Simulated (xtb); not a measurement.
# CH7BGaOP (SMILES [CH3][Ga]([PH2])[BH]O): GFN2-xTB

What is the vertical singlet–triplet gap of CH7BGaOP at GFN2-xTB? 

The results are computed with xtb 6.7.1.

19 further runs of the same task are left out: 19 set aside as unsound or not needed.

**1. The system as given**

CH7BGaOP: 12 atoms, total charge 0, spin state singlet. As SMILES, `[CH3][Ga]([PH2])[BH]O`. Geometry: a GFN2-xTB relaxation, a rough one for these elements and not checked as a minimum. This is one conformer, not always the lowest.

Bond lengths: C1–Ga2 2.071 Å, Ga2–P3 2.398 Å, Ga2–B4 2.124 Å, B4–O5 1.346 Å, C1–H6 1.095 Å, C1–H7 1.095 Å, C1–H8 1.096 Å, P3–H9 1.393 Å, P3–H10 1.400 Å, B4–H11 1.183 Å, O5–H12 0.965 Å. Some angles: C1–Ga2–P3 115.3°, C1–Ga2–B4 119.3°, P3–Ga2–B4 122.8°, Ga2–B4–O5 94.6°, Ga2–C1–H6 111.7°, Ga2–C1–H7 112.8°, Ga2–C1–H8 109.7°, Ga2–P3–H9 90.6°, Ga2–P3–H10 87.1°, Ga2–B4–H11 144.8°.

**2. Energy and gradient at GFN2-xTB**

The input, input.xyz:

```xyz
12
start
C     -1.24254     0.55813     1.28087
Ga     0.15791    -0.54343     0.22464
P      2.37852    -0.51232     1.12893
B     -0.25977    -1.11070    -1.77875
O     -0.19892     0.14482    -2.26105
H     -2.12114    -0.04268     1.53779
H     -0.84127     0.97441     2.21055
H     -1.59306     1.39473     0.66633
H      1.92526     0.16796     2.25736
H      2.56411     0.69501     0.44412
H     -0.44482    -2.02485    -2.50586
H     -0.32429     0.29894    -3.20495
```

Launch:

```sh
$ xtb input.xyz --grad -c 0 > run.log
```

What it wrote:

```text
* xtb version 6.7.1
[...]
          :  # basis functions                  39          :
[...]
          :  # electrons                        28          :
[...]
          :  Hamiltonian                  GFN2-xTB          :
[...]
          :  net charge                          0          :
          :  unpaired electrons                  0          :
[...]
   *** convergence criteria satisfied after 14 iterations ***
[...]
         ::                     SUMMARY                     ::
         :::::::::::::::::::::::::::::::::::::::::::::::::::::
         :: total energy             -14.713525268802 Eh    ::
         :: gradient norm              0.000547332955 Eh/a0 ::
         :: HOMO-LUMO gap              2.912545489132 eV    ::
         ::.................................................::
         :: SCC energy               -14.830321504498 Eh    ::
         :: -> isotropic ES            0.045714731033 Eh    ::
         :: -> anisotropic ES          0.003342928750 Eh    ::
         :: -> anisotropic XC          0.002395073597 Eh    ::
         :: -> dispersion             -0.006750984420 Eh    ::
         :: repulsion energy           0.116796235696 Eh    ::
         :: add. restraining           0.000000000000 Eh    ::
         :: total charge              -0.000000000000 e     ::
         :::::::::::::::::::::::::::::::::::::::::::::::::::::
[...]
        14        2.0000           -0.3427607              -9.3270 (HOMO)
        15                         -0.2357266              -6.4144 (LUMO)
[...]
     #   Z          covCN         q      C6AA      α(0)
     1   6 C        3.616    -0.179    24.569     7.152
     2  31 Ga       2.735     0.010   218.539    33.152
     3  15 P        2.859    -0.177   168.471    23.326
     4   5 B        2.625     0.304    17.297     7.032
     5   8 O        1.676    -0.394    20.722     6.146
     6   1 H        0.924     0.044     2.393     2.419
     7   1 H        0.924     0.047     2.353     2.399
     8   1 H        0.924     0.048     2.349     2.397
     9   1 H        0.977     0.065     2.138     2.285
    10   1 H        0.977     0.048     2.341     2.391
    11   1 H        0.934    -0.112     6.015     3.835
    12   1 H        0.805     0.296     0.732     1.344
[...]
     #   Z sym  total        # sym  WBO       # sym  WBO       # sym  WBO
 ---------------------------------------------------------------------------
     1   6 C    3.935 --     7 H    0.931     6 H    0.931     8 H    0.928
                             2 Ga   0.901     4 B    0.132     3 P    0.101
     2  31 Ga   3.117 --     3 P    0.956     1 C    0.901     4 B    0.712
                             5 O    0.164
     3  15 P    3.068 --     2 Ga   0.956     9 H    0.924    10 H    0.912
                             4 B    0.156     1 C    0.101
     4   5 B    3.221 --     5 O    1.271    11 H    0.939     2 Ga   0.712
                             3 P    0.156     1 C    0.132
     5   8 O    2.331 --     4 B    1.271    12 H    0.876     2 Ga   0.164
     6   1 H    0.998 --     1 C    0.931
     7   1 H    0.997 --     1 C    0.931
     8   1 H    0.998 --     1 C    0.928
     9   1 H    0.996 --     3 P    0.924
[...]
molecular dipole:
                 x           y           z       tot (Debye)
 q only:       -0.387       0.116      -0.705
   full:       -0.868       0.452      -1.311       4.157
molecular quadrupole (traceless):
[...]
          | TOTAL ENERGY              -14.713525268802 Eh   |
          | GRADIENT NORM               0.000547332955 Eh/α |
          | HOMO-LUMO GAP               2.912545489132 eV   |
           -------------------------------------------------
[...]
```

Standard error:

```text
normal termination of xtb
```

Wall time 0.057 s (1 thread of Intel Xeon Platinum 8488C (Sapphire Rapids), shared host).

**3. The triplet**

The input, struc.xyz:

```xyz
12

C     -1.24254000     0.55813000     1.28087000
Ga     0.15791000    -0.54343000     0.22464000
P      2.37852000    -0.51232000     1.12893000
B     -0.25977000    -1.11070000    -1.77875000
O     -0.19892000     0.14482000    -2.26105000
H     -2.12114000    -0.04268000     1.53779000
H     -0.84127000     0.97441000     2.21055000
H     -1.59306000     1.39473000     0.66633000
H      1.92526000     0.16796000     2.25736000
H      2.56411000     0.69501000     0.44412000
H     -0.44482000    -2.02485000    -2.50586000
H     -0.32429000     0.29894000    -3.20495000
```

Launch:

```sh
$ xtb --gfn2 --grad --json --uhf 2 -P 1 -- struc.xyz > run.log 2> xtb.err
```

What it wrote (excerpt; [...] marks lines left out):

```text
* xtb version 6.7.1
[...]
          :  # basis functions                  39          :
[...]
          :  # electrons                        28          :
[...]
          :  Hamiltonian                  GFN2-xTB          :
[...]
          :  net charge                          0          :
          :  unpaired electrons                  2          :
[...]
   *** convergence criteria satisfied after 19 iterations ***
[...]
         ::                     SUMMARY                     ::
         :::::::::::::::::::::::::::::::::::::::::::::::::::::
         :: total energy             -14.595002883811 Eh    ::
         :: gradient norm              0.082505766401 Eh/a0 ::
         :: HOMO-LUMO gap              0.212710251041 eV    ::
         ::.................................................::
         :: SCC energy               -14.711799119508 Eh    ::
         :: -> isotropic ES            0.051890525121 Eh    ::
         :: -> anisotropic ES          0.001820770536 Eh    ::
         :: -> anisotropic XC          0.003693936776 Eh    ::
         :: -> dispersion             -0.006741258100 Eh    ::
         :: repulsion energy           0.116796235696 Eh    ::
         :: add. restraining           0.000000000000 Eh    ::
         :: total charge              -0.000000000285 e     ::
         :::::::::::::::::::::::::::::::::::::::::::::::::::::
[...]
        15        0.9839           -0.2135378              -5.8107 (HOMO)
        16        0.0161           -0.2057208              -5.5979 (LUMO)
[...]
molecular dipole:
                 x           y           z       tot (Debye)
 q only:       -0.184       0.046      -0.411
   full:       -0.681       0.558      -0.580       2.681
molecular quadrupole (traceless):
[...]
          | TOTAL ENERGY              -14.595002883811 Eh   |
          | GRADIENT NORM               0.082505766401 Eh/α |
          | HOMO-LUMO GAP               0.212710251041 eV   |
           -------------------------------------------------
[...]
```

Standard error:

```text
normal termination of xtb
```

It took 0.06 s on 1 thread of Intel Xeon Platinum 8488C (Sapphire Rapids), shared host.

**4. Summary of results**

At GFN2-xTB:

| quantity | value |
| --- | --- |
| singlet: total energy | -14.71353 Eh |
| singlet: dipole moment | 4.16 D |
| singlet: HOMO energy | -9.33 eV |
| singlet: LUMO energy | -6.41 eV |
| singlet: HOMO–LUMO gap | 2.91 eV |
| singlet: dispersion energy | -17.72 kJ/mol |
| singlet: largest force on an atom | 0.017 eV/Å |
| singlet: mean polarisability (D4 model) | 93.9 bohr³ |
| triplet: total energy | -14.59500 Eh |
| triplet: dipole moment | 2.68 D |
| triplet: HOMO energy (partly filled) | -5.81 eV |
| triplet: LUMO energy | -5.60 eV |
| triplet: dispersion energy | -17.70 kJ/mol |
| triplet: largest force on an atom | 2.921 eV/Å |
| triplet: mean polarisability (D4 model) | 93.7 bohr³ |
| vertical energy of the triplet above the singlet | 3.225 eV |

In words: The method runs without spin polarisation, so open shells lack the exchange term that lowers high spin: such gaps come out too high and can have the wrong sign. At this shape the triplet lies 3.23 eV (311 kJ/mol) above the singlet.
